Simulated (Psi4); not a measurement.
# SnNH5 (SMILES [NH2][SnH3]) at TPSS-D3(BJ)+ATM/def2-TZVPD (density fitting, core potential)

Aim: the vertical ionisation energy of SnNH5 at TPSS-D3(BJ)+ATM/def2-TZVPD (density fitting, core potential), from 2 runs. 

The results are computed with Psi4 1.11.

1 further run of the same task is left out (it didn't finish).

## 1. The structure to begin with

SnNH5: 7 atoms, total charge 0, spin state singlet. As SMILES, `[NH2][SnH3]`. Geometry: relaxed at PBE0-D4/def2-TZVP.

Bond lengths: N1–Sn2 2.032 Å, N1–H3 1.012 Å, N1–H4 1.012 Å, Sn2–H5 1.704 Å, Sn2–H6 1.704 Å, Sn2–H7 1.717 Å. Angles: N1–Sn2–H5 105.9°, N1–Sn2–H6 105.9°, N1–Sn2–H7 113.4°, Sn2–N1–H3 112.9°, Sn2–N1–H4 112.9°, H5–Sn2–H6 112.1°, H5–Sn2–H7 109.7°, H6–Sn2–H7 109.7°, H3–N1–H4 107.1°.

## 2. Energy and one-electron properties at TPSS-D3(BJ)+ATM/def2-TZVPD (density fitting, core potential)

File h5nsn.py:

```python
import psi4

psi4.set_memory(1600000000)
psi4.set_num_threads(1)
psi4.core.set_output_file('run.log', False)

mol = psi4.geometry("""
N     -0.499600    -1.183300     0.116600
Sn     0.136800     0.730400    -0.135600
H     -0.001800    -1.844500    -0.466500
H     -0.413700    -1.504900     1.072700
H     -0.115800     1.092800    -1.781700
H     -0.836300     1.684400     0.888000
H      1.791700     0.957100     0.260900
""")

psi4.set_options(dict(scf_type='disk_df'))

energy_value, wavefunction = psi4.energy("tpss-d3bjatm/def2-TZVPD", return_wfn=True)
psi4.oeprop(wavefunction, "LOWDIN_CHARGES", title="TPSS-D3BJATM")
print(f'tpss-d3bjatm/def2-TZVPD energy: {energy_value:.10f} Eh')
```

Run with:

```sh
$ python h5nsn.py
```

run.log:

```text
[...]
    !!!  WARNING: ECP capability is in beta. Please check occupations closely.  !!!
[...]
  Running in c1 symmetry.
[...]
  Nuclear repulsion =   82.274392682465674
[...]
  Multiplicity = 1
[...]
  Nalpha       = 17
  Nbeta        = 17
[...]
    Number of basis functions: 138
[...]
   @DF-RKS iter   1:  -271.37780444271931   -7.56575e-01   8.55600e-03 ADIIS/DIIS
[...]
   @DF-RKS iter   9:  -271.99123539817526   -6.02544e-08   5.16836e-07 DIIS
[...]
    Orbital Energies [Eh]
    ---------------------
    Doubly Occupied:
       1A    -14.081973     2A     -4.922978     3A     -3.294848
       4A     -3.294505     5A     -3.293929     6A     -0.944870
       7A     -0.940488     8A     -0.939583     9A     -0.936511
      10A     -0.936451    11A     -0.767345    12A     -0.474348
      13A     -0.428536    14A     -0.326575    15A     -0.297869
      16A     -0.296518    17A     -0.219302
[...]
  @DF-RKS Final Energy:  -271.99123539817526
   => Energetics <=
    Nuclear Repulsion Energy =             82.2743926824656739
    One-Electron Energy =                -617.4942780327362470
    Two-Electron Energy =                 289.9759707236998452
    DFT Exchange-Correlation Energy =     -26.7426604770073553
    Empirical Dispersion Energy =          -0.0046602945971734
    VV10 Nonlocal Energy =                  0.0000000000000000
    Total Energy =                       -271.9912353981752631
[...]
 Multipole Moments:
 ------------------------------------------------------------------------------------
     Multipole            Electronic (a.u.)      Nuclear  (a.u.)        Total (a.u.)
 ------------------------------------------------------------------------------------
 L = 1.  Multiply by 2.5417464519 to convert [e a0] to [Debye]
 Dipole X            :          5.0112778           -4.6674853            0.3437925
 Dipole Y            :         17.4447689          -17.5741238           -0.1293548
 Dipole Z            :         -2.5099547            2.6304411            0.1204864
 Magnitude           :                                                    0.3865785
[...]
```

On the terminal:

```text
tpss-d3bjatm/def2-TZVPD energy: -271.9912353982 Eh
```

It took 14 s on 1 thread of AMD EPYC 9R45 (Zen 5), shared host; peak memory 0.91 GiB.

Atomic charges (e):

| atom | Löwdin |
| --- | --- |
| N1 | -0.284 |
| Sn2 | +0.796 |
| H3 | -0.039 |
| H4 | -0.039 |
| H5 | -0.140 |
| H6 | -0.140 |
| H7 | -0.153 |

## 3. The doublet cation at the same level

File calc.inp:

```
memory 1600 mb

molecule system {
  1 2
  N     -0.499600    -1.183300     0.116600
  Sn     0.136800     0.730400    -0.135600
  H     -0.001800    -1.844500    -0.466500
  H     -0.413700    -1.504900     1.072700
  H     -0.115800     1.092800    -1.781700
  H     -0.836300     1.684400     0.888000
  H      1.791700     0.957100     0.260900
}

set reference uks
set scf_type disk_df

e_tot, wfn = energy("tpss-d3bjatm/def2-TZVPD", return_wfn=True)
oeprop(wfn, "LOWDIN_CHARGES", title="TPSS-D3BJATM")
print_variables()
```

Run with:

```sh
$ psi4 calc.inp calc.out -n 1
```

calc.out:

```text
[...]
    !!!  WARNING: ECP capability is in beta. Please check occupations closely.  !!!
[...]
  Running in c1 symmetry.
[...]
  Nuclear repulsion =   82.274392682465674
[...]
  Multiplicity = 2
[...]
  Nalpha       = 17
  Nbeta        = 16
[...]
    Number of basis functions: 138
[...]
   @DF-UKS iter   1:  -271.26134667181202   -6.40117e-01   6.96177e-03 ADIIS/DIIS
[...]
   @DF-UKS iter  11:  -271.64891988949654   -6.03951e-08   3.57229e-07 DIIS
[...]
   @S^2 Observed:                7.602680443E-01
[...]
    Orbital Energies [Eh]
    ---------------------
    Alpha Occupied:
       1A    -14.421031     2A     -5.154742     3A     -3.529528
       4A     -3.525845     5A     -3.522774     6A     -1.184032
       7A     -1.173401     8A     -1.169745     9A     -1.166559
      10A     -1.165983    11A     -1.080139    12A     -0.722306
      13A     -0.714940    14A     -0.609645    15A     -0.566915
      16A     -0.517615    17A     -0.500217
    Alpha Virtual:
      18A     -0.249238    19A     -0.205386    20A     -0.179189
      21A     -0.172942    22A     -0.157342    23A     -0.130571
      24A     -0.111090    25A     -0.099635    26A     -0.093968
[...]
  @DF-UKS Final Energy:  -271.64891988949654
   => Energetics <=
    Nuclear Repulsion Energy =             82.2743926824656739
    One-Electron Energy =                -609.0199665563856115
    Two-Electron Energy =                 281.5531004735999545
    DFT Exchange-Correlation Energy =     -26.4517861945793769
    Empirical Dispersion Energy =          -0.0046602945971734
    VV10 Nonlocal Energy =                  0.0000000000000000
    Total Energy =                       -271.6489198894965398
[...]
 Multipole Moments:
 ------------------------------------------------------------------------------------
     Multipole            Electronic (a.u.)      Nuclear  (a.u.)        Total (a.u.)
 ------------------------------------------------------------------------------------
 L = 1.  Multiply by 2.5417464519 to convert [e a0] to [Debye]
 Dipole X            :          4.8375593           -4.6674853            0.1700741
 Dipole Y            :         16.0590804          -17.5741238           -1.5150434
 Dipole Z            :         -2.2493715            2.6304411            0.3810696
 Magnitude           :                                                    1.5714629
[...]
```

It took 27 s on 1 thread of AMD EPYC 9R45 (Zen 5), shared host; peak memory 0.92 GiB.

Atomic charges (e):

```csv
atom,Löwdin
N1,+0.033
Sn2,+1.032
H3,+0.061
H4,+0.061
H5,-0.081
H6,-0.081
H7,-0.027
```

## 4. Outcome

Level: TPSS-D3(BJ)+ATM/def2-TZVPD (density fitting, core potential).

| quantity | value |
| --- | --- |
| singlet SnNH5: total energy | -271.99124 Eh |
| singlet SnNH5: dipole moment | 0.98 D |
| singlet SnNH5: HOMO energy | -5.97 eV |
| singlet SnNH5: LUMO energy | -0.89 eV |
| singlet SnNH5: HOMO–LUMO gap | 5.08 eV |
| singlet SnNH5: dispersion energy | -12.24 kJ/mol |
| doublet cation: total energy | -271.64892 Eh |
| doublet cation: HOMO energy (highest over α and β) | -13.57 eV |
| doublet cation: LUMO energy (lowest over α and β) | -12.52 eV |
| doublet cation: dispersion energy | -12.24 kJ/mol |
| doublet cation: ⟨S²⟩ | 0.760 |
| vertical ionisation energy (to the doublet cation) | 9.315 eV |

In words: The vertical ionisation energy comes to 9.31 eV (899 kJ/mol). The negative HOMO energy of the first species, 5.97 eV, lies 3.35 eV below that difference.
